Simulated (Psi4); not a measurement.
# SiHCl2O (SMILES [O][SiH](Cl)Cl) at UPBE/6-311+G(d,p)

What is the energy change on altering one bond length of SiHCl2O at UPBE/6-311+G**? 

The calculation is run with Psi4 1.11.

18 further runs of the same task are left out: 14 that didn't finish, 4 set aside as unsound or not needed.

## 1. Starting point

The species is SiHCl2O (5 atoms), meant as a doublet with charge 0. As SMILES, `[O][SiH](Cl)Cl`. Geometry: relaxed at PBE0-D4/def2-TZVP.

Bond lengths: O1–Si2 1.649 Å, Si2–Cl3 2.028 Å, Si2–Cl4 2.028 Å, Si2–H5 1.479 Å. Angles: O1–Si2–Cl3 111.9°, O1–Si2–Cl4 111.9°, Cl3–Si2–Cl4 108.4°, O1–Si2–H5 101.4°, Cl3–Si2–H5 111.6°, Cl4–Si2–H5 111.6°.

## 2. A single-point energy at UPBE/6-311+G(d,p)

calc.inp reads:

```
memory 1600 mb

molecule system {
  0 2
  O
  Si 1 1.648547
  Cl 2 2.02841 1 111.93953
  Cl 2 2.02837 1 111.93798 3 -121.91761
  H 2 1.478825 1 101.39649 4 -119.04259
  symmetry c1
}

set {
  basis 6-311+G**
  reference uks
  puream true
  e_convergence 1e-09
  d_convergence 1e-08
  scf_type pk
  dft_radial_points 99
  dft_spherical_points 590
  maxiter 200
}

energy_value, wavefunction = energy('pbe', return_wfn=True)
oeprop(wavefunction, 'MAYER_INDICES', 'LOWDIN_CHARGES', 'WIBERG_LOWDIN_INDICES')
```

Command:

```sh
$ psi4 -n 1 calc.inp calc.out
```

calc.out:

```text
[...]
  Running in c1 symmetry.
[...]
  Nuclear repulsion =  266.665485091472760
[...]
  Multiplicity = 2
[...]
  Nalpha       = 29
  Nbeta        = 28
[...]
    Number of basis functions: 118
[...]
   @UKS iter   1: -1284.64588873232947    3.65003e-01   9.03321e-03 ADIIS/DIIS
[...]
   @UKS iter  16: -1285.21501304536423   -2.72848e-12   6.38298e-09 DIIS
[...]
   @S^2 Observed:                7.527755822E-01
[...]
    Orbital Energies [Eh]
    ---------------------
    Alpha Occupied:
       1A   -100.717069     2A   -100.717060     3A    -65.496576
       4A    -18.825148     5A     -9.211549     6A     -9.211536
       7A     -7.035939     8A     -7.035930     9A     -7.028187
      10A     -7.028178    11A     -7.027906    12A     -7.027897
      13A     -5.149926    14A     -3.561405    15A     -3.560406
      16A     -3.558951    17A     -0.934438    18A     -0.802124
      19A     -0.779339    20A     -0.510750    21A     -0.425645
      22A     -0.407887    23A     -0.391836    24A     -0.359486
      25A     -0.333441    26A     -0.331278    27A     -0.317749
      28A     -0.315058    29A     -0.299071
    Alpha Virtual:
[...]
  @UKS Final Energy: -1285.21501304536423
   => Energetics <=
    Nuclear Repulsion Energy =            266.6654850914727604
    One-Electron Energy =               -2306.7192736033020992
    Two-Electron Energy =                 840.6074193157814989
    DFT Exchange-Correlation Energy =     -85.7686438493164474
    Empirical Dispersion Energy =           0.0000000000000000
    VV10 Nonlocal Energy =                  0.0000000000000000
    Total Energy =                      -1285.2150130453642305
[...]
 Multipole Moments:
 ------------------------------------------------------------------------------------
     Multipole            Electronic (a.u.)      Nuclear  (a.u.)        Total (a.u.)
 ------------------------------------------------------------------------------------
 L = 1.  Multiply by 2.5417464519 to convert [e a0] to [Debye]
 Dipole X            :         -1.9188642            2.2385413            0.3196772
 Dipole Y            :         -1.0653049            1.2429212            0.1776164
 Dipole Z            :          1.3851951           -0.9183735            0.4668215
 Magnitude           :                                                    0.5930122
[...]
```

Run time: 16 s. Hardware: 1 thread of AMD EPYC 9R45 (Zen 5), shared host; peak memory 0.7 GiB.

## 3. The distorted shape: energy and forces at UPBE/6-311+G(d,p)

cl2hosi.py reads:

```python
import psi4

psi4.set_memory(1600000000)
psi4.set_num_threads(1)
psi4.set_output_file('run.log', False)

geom = psi4.geometry("""
0 2
O      0.74851107    -3.18661682     2.82353429
Si     0.73377121    -1.90349278    -0.01521230
Cl    -0.98964957     3.58027512     0.11489535
Cl    -1.52709713    -3.82364349    -2.44294345
H      3.42644196    -2.11722080    -0.73179644
units au
symmetry c1
""")

psi4.set_options({
    'basis': '6-311+G**',
    'reference': 'uks',
    'puream': True,
    'e_convergence': 1e-09,
    'd_convergence': 1e-08,
    'scf_type': 'pk',
    'dft_radial_points': 99,
    'dft_spherical_points': 590,
    'maxiter': 200,
})

e_tot, wfn = psi4.gradient('PBE', molecule=geom, return_wfn=True)
psi4.oeprop(wfn, 'LOWDIN_CHARGES', 'DIPOLE', 'MAYER_INDICES')
print('gradient / Eh bohr^-1')
print(e_tot.np.round(6))
print(f'energy = {wfn.energy():.10f} Eh')
for k, v in sorted(psi4.core.scalar_variables().items()):
    print(f'{k:45s} {v:18.10f}')
```

Command:

```sh
$ python cl2hosi.py
```

run.log (excerpt; [...] marks lines left out):

```text
[...]
  Running in c1 symmetry.
[...]
  Nuclear repulsion =  230.137965346342810
[...]
  Multiplicity = 2
[...]
  Nalpha       = 29
  Nbeta        = 28
[...]
    Number of basis functions: 118
[...]
   @UKS iter   1: -1284.64722673223014    1.37843e-02   8.80198e-03 ADIIS/DIIS
[...]
   @UKS iter  55: -1285.14136882625121   -4.54747e-12   2.90854e-09 DIIS
[...]
   @S^2 Observed:                7.555424500E-01
[...]
  @UKS Final Energy: -1285.14136882625121
   => Energetics <=
    Nuclear Repulsion Energy =            230.1379653463428099
    One-Electron Energy =               -2233.5147359728634910
    Two-Electron Energy =                 803.8333625893831140
    DFT Exchange-Correlation Energy =     -85.5979607891135856
    Empirical Dispersion Energy =           0.0000000000000000
    VV10 Nonlocal Energy =                  0.0000000000000000
    Total Energy =                      -1285.1413688262512096
[...]
  -Total Gradient:
     Atom            X                  Y                   Z
    ------   -----------------  -----------------  -----------------
       1        0.007605723861    -0.019849744573     0.021075795487
       2       -0.000005789034     0.011273767854    -0.036887819550
       3       -0.009459051498     0.028505763925     0.001995655357
       4        0.006145496694    -0.006169173405     0.005150443215
       5       -0.004312263195    -0.013752857697     0.008685543003
[...]
 Multipole Moments:
 ------------------------------------------------------------------------------------
     Multipole            Electronic (a.u.)      Nuclear  (a.u.)        Total (a.u.)
 ------------------------------------------------------------------------------------
 L = 1.  Multiply by 2.5417464519 to convert [e a0] to [Debye]
 Dipole X            :         -2.2609591            2.7215937            0.4606346
 Dipole Y            :          0.9049737           -1.4209826           -0.5160089
 Dipole Z            :         -1.4967339            0.6224165           -0.8743174
 Magnitude           :                                                    1.1148455
[...]
```

On the terminal:

```text
gradient / Eh bohr^-1
[[ 7.6060e-03 -1.9850e-02  2.1076e-02]
 [-6.0000e-06  1.1274e-02 -3.6888e-02]
 [-9.4590e-03  2.8506e-02  1.9960e-03]
 [ 6.1450e-03 -6.1690e-03  5.1500e-03]
 [-4.3120e-03 -1.3753e-02  8.6860e-03]]
energy = -1285.1413688263 Eh
CURRENT ENERGY                                  -1285.1413688263
CURRENT REFERENCE ENERGY                        -1285.1413688263
DD SOLVATION ENERGY                                 0.0000000000
DFT FUNCTIONAL TOTAL ENERGY                     -1285.1413688263
DFT TOTAL ENERGY                                -1285.1413688263
DFT VV10 ENERGY                                     0.0000000000
DFT XC ENERGY                                     -85.5979607891
GRID ELECTRONS ALPHA                               29.0000004479
GRID ELECTRONS BETA                                28.0000003495
GRID ELECTRONS TOTAL                               57.0000007974
NUCLEAR REPULSION ENERGY                          230.1379653463
ONE-ELECTRON ENERGY                             -2233.5147359729
PCM POLARIZATION ENERGY                             0.0000000000
PE ENERGY                                           0.0000000000
SCF ITERATION ENERGY                            -1285.1413688263
SCF ITERATIONS                                     55.0000000000
SCF TOTAL ENERGY                                -1285.1413688263
TWO-ELECTRON ENERGY                               803.8333625894
XC GRID RADIAL POINTS                              99.0000000000
XC GRID SPHERICAL POINTS                          590.0000000000
XC GRID TOTAL POINTS                           282942.0000000000
```

Wall time 48 s (1 thread of AMD EPYC 9R45 (Zen 5), shared host); peak memory 0.7 GiB.

## 4. What came out

At UPBE/6-311+G**:

| quantity | value |
| --- | --- |
| first shape: total energy | -1285.21501 Eh |
| first shape: dipole moment | 1.51 D |
| first shape: HOMO energy (highest over α and β) | -7.86 eV |
| first shape: LUMO energy (lowest over α and β) | -7.33 eV |
| first shape: ⟨S²⟩ | 0.753 |
| distorted shape: total energy | -1285.14137 Eh |
| distorted shape: dipole moment | 2.83 D |
| distorted shape: HOMO energy (highest over α and β) | -7.64 eV |
| distorted shape: LUMO energy (lowest over α and β) | -7.61 eV |
| distorted shape: ⟨S²⟩ | 0.756 |
| distorted shape: largest force on an atom | 1.983 eV/Å |
| energy change with the Si2–Cl3 bond stretched from 2.028 to 3.043 Å | 2.004 eV |

With the Si2–Cl3 bond stretched from 2.028 to 3.043 Å the energy rises by 2.00 eV (193 kJ/mol). The first shape isn't relaxed at this level, so the change isn't measured from a minimum.
